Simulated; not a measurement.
# CH6BBrSi2: rigid torsion scan, by script

A script is to give a rigid torsion scan; the system is CH6BBrSi2.

Program: an electronic-structure code, driven from Python. Level of theory: CAM-B3LYP/def2-SVP. These are calculated values, not measurements.

## (1) The system

Bond lengths: Si1–C2 1.855 Å, C2–B3 1.544 Å, C2–Si4 1.794 Å, B3–Si4 1.984 Å, Si4–Br5 2.227 Å, Si1–H6 1.494 Å, Si1–H7 1.421 Å, Si1–H8 1.493 Å, C2–H9 1.117 Å, B3–H10 1.231 Å, Si4–H11 1.494 Å. Angles (14 of 21 angles, heavy atoms first): Si1–C2–B3 110.7°, Si1–C2–Si4 114.2°, B3–C2–Si4 72.5°, C2–B3–Si4 59.6°, C2–Si4–B3 47.9°, C2–Si4–Br5 117.8°, B3–Si4–Br5 111.0°, Si1–C2–H9 119.0°, B3–C2–H9 113.7°, Si4–C2–H9 117.6°, C2–Si1–H6 108.8°, C2–Si1–H7 112.7°, C2–Si1–H8 106.1°, C2–B3–H10 150.7°.

No structure file is read: the coordinates are typed or built in the script.

## (2) The code

The input, run_torsion.py:

```python
"""Rigid torsion scan of CH6BBrSi2."""

import dft as az
from ase import Atoms

atoms = Atoms(["Si", "C", "B", "Si", "Br", "H", "H", "H", "H", "H", "H"], positions=[
    (-1.2489, -0.0741, 1.0487),
    (0.0088, 0.6346, -0.1161),
    (1.4284, 0.157, 0.2574),
    (0.5491, -0.5014, -1.3951),
    (1.5133, 0.3585, -3.2089),
    (-1.2972, 0.7736, 2.2774),
    (-1.0009, -1.438, 1.3594),
    (-2.5743, 0.0975, 0.3832),
    (-0.0466, 1.7192, -0.3776),
    (2.4091, 0.1829, 1.0012),
    (0.3245, -1.9667, -1.2089),
])

# start the scan from a relaxed geometry
first = (
    az.Crystal.molecule_from_ase(atoms).calculation()
    .basis(gaussian="def2-SVP")
    .functional("CAM-B3LYP")
    .relax(force_tolerance=0.02, max_steps=80)
)
atoms.positions = first.run(threads=1, pin="off").report["positions_ang"]

start = atoms.get_dihedral(2, 1, 0, 5)
energies = {}
for turn in range(0, 121, 20):
    turned = atoms.copy()
    turned.set_dihedral(2, 1, 0, 5, start + turn, indices=[0, 5, 6, 7])
    model = (
        az.Crystal.molecule_from_ase(turned).calculation()
        .basis(gaussian="def2-SVP")
        .functional("CAM-B3LYP")
    )
    energies[round((start + turn) % 360)] = model.run(threads=1, pin="off").report["free_energy_ev"]
floor = min(energies.values())
print("dihedral B2-C1-Si0-H5 (deg)   E - E(min) (kJ/mol)")
for angle, e in sorted(energies.items()):
    print(f"{angle:8d} {96.485332 * (e - floor):14.3f}  " + "#" * int(30 * (e - floor) / max(max(energies.values()) - floor, 1e-9)))
```

## (3) The run

Started as:

```bash
$ python run_torsion.py
```

The program printed:

```text
dihedral B2-C1-Si0-H5 (deg)   E - E(min) (kJ/mol)
      82          0.000
     102          3.530  #######
     122         10.661  ######################
     142         14.439  ##############################
     162         11.022  ######################
     182          3.793  #######
     202          0.243
```

Wall time 4 min (1 thread of Arm Neoverse V1, shared host); peak memory 0.5 GiB.

## (4) Path of the relaxation of run 0

Step by step:

```csv
step,E - E(step 1) (eV),largest force component (eV/Å)
1,0.0000,2.1845
2,-0.6074,1.2145
3,-0.7918,0.7159
4,-0.8289,0.4994
5,-0.8535,0.1923
6,-0.8666,0.1299
7,-0.8785,0.2485
8,-0.7967,0.6279
9,-0.8816,0.1221
10,-0.8778,0.1447
11,-0.8837,0.0362
12,-0.8842,0.0291
13,-0.8846,0.0369
14,-0.8767,0.2271
15,-0.8849,0.0267
16,-0.8851,0.0140
```

Step 1 is the start. Steps 8, 10, 14 were tried and not accepted.

Before: Bond lengths: Si1–C2 1.855 Å, C2–B3 1.544 Å, C2–Si4 1.794 Å, B3–Si4 1.984 Å, Si4–Br5 2.227 Å, Si1–H6 1.494 Å, Si1–H7 1.421 Å, Si1–H8 1.493 Å, C2–H9 1.117 Å, B3–H10 1.231 Å, Si4–H11 1.494 Å. Angles (14 of 21 angles, heavy atoms first): Si1–C2–B3 110.7°, Si1–C2–Si4 114.2°, B3–C2–Si4 72.5°, C2–B3–Si4 59.6°, C2–Si4–B3 47.9°, C2–Si4–Br5 117.8°, B3–Si4–Br5 111.0°, Si1–C2–H9 119.0°, B3–C2–H9 113.7°, Si4–C2–H9 117.6°, C2–Si1–H6 108.8°, C2–Si1–H7 112.7°, C2–Si1–H8 106.1°, C2–B3–H10 150.7°.

After: Bond lengths: Si1–C2 1.882 Å, C2–B3 1.521 Å, C2–Si4 1.919 Å, B3–Si4 1.926 Å, Si4–Br5 2.227 Å, Si1–H6 1.489 Å, Si1–H7 1.488 Å, Si1–H8 1.487 Å, C2–H9 1.102 Å, B3–H10 1.197 Å, Si4–H11 1.477 Å. Angles (14 of 21 angles, heavy atoms first): Si1–C2–B3 121.9°, Si1–C2–Si4 107.2°, B3–C2–Si4 66.9°, C2–B3–Si4 66.5°, C2–Si4–B3 46.6°, C2–Si4–Br5 119.9°, B3–Si4–Br5 119.7°, Si1–C2–H9 106.0°, B3–C2–H9 118.5°, Si4–C2–H9 133.7°, C2–Si1–H6 109.4°, C2–Si1–H7 110.8°, C2–Si1–H8 110.0°, C2–B3–H10 136.6°.

Run 0 is this relaxation; the runs after it count from 1.

## (5) What each run gave

The 7 runs, in the order started:

```tsv
run	turn (°)	energy from run 1 (eV)	SCF cycles	CPU time (s)
1	0	0.0000	18	7.7
2	20	0.0366	18	7.9
3	40	0.1105	18	7.7
4	60	0.1496	18	7.8
5	80	0.1142	18	7.7
6	100	0.0393	18	7.8
7	120	0.0025	18	7.8
```

## (6) Summary of results

| quantity | value |
| --- | --- |
| runs compared | 7 |
| range of energy | 0.150 eV |
| lowest point, turn (°) | 0 |

The lowest point lies at a turn of 0°, the highest 0.150 eV (14.4 kJ/mol) above it at 60°. The grid can miss the true lowest and highest points, and the rest of the molecule is held rigid. Run 0: The relaxation took 12 moves; the largest shift is 0.548 Å, of atom 10 (H). The scan is rigid and the energies are electronic, in a modest basis. With rigid groups the curve can differ much from the relaxed path, the start wasn't checked as a minimum of this torsion, and equivalent turns needn't return to the same energy.
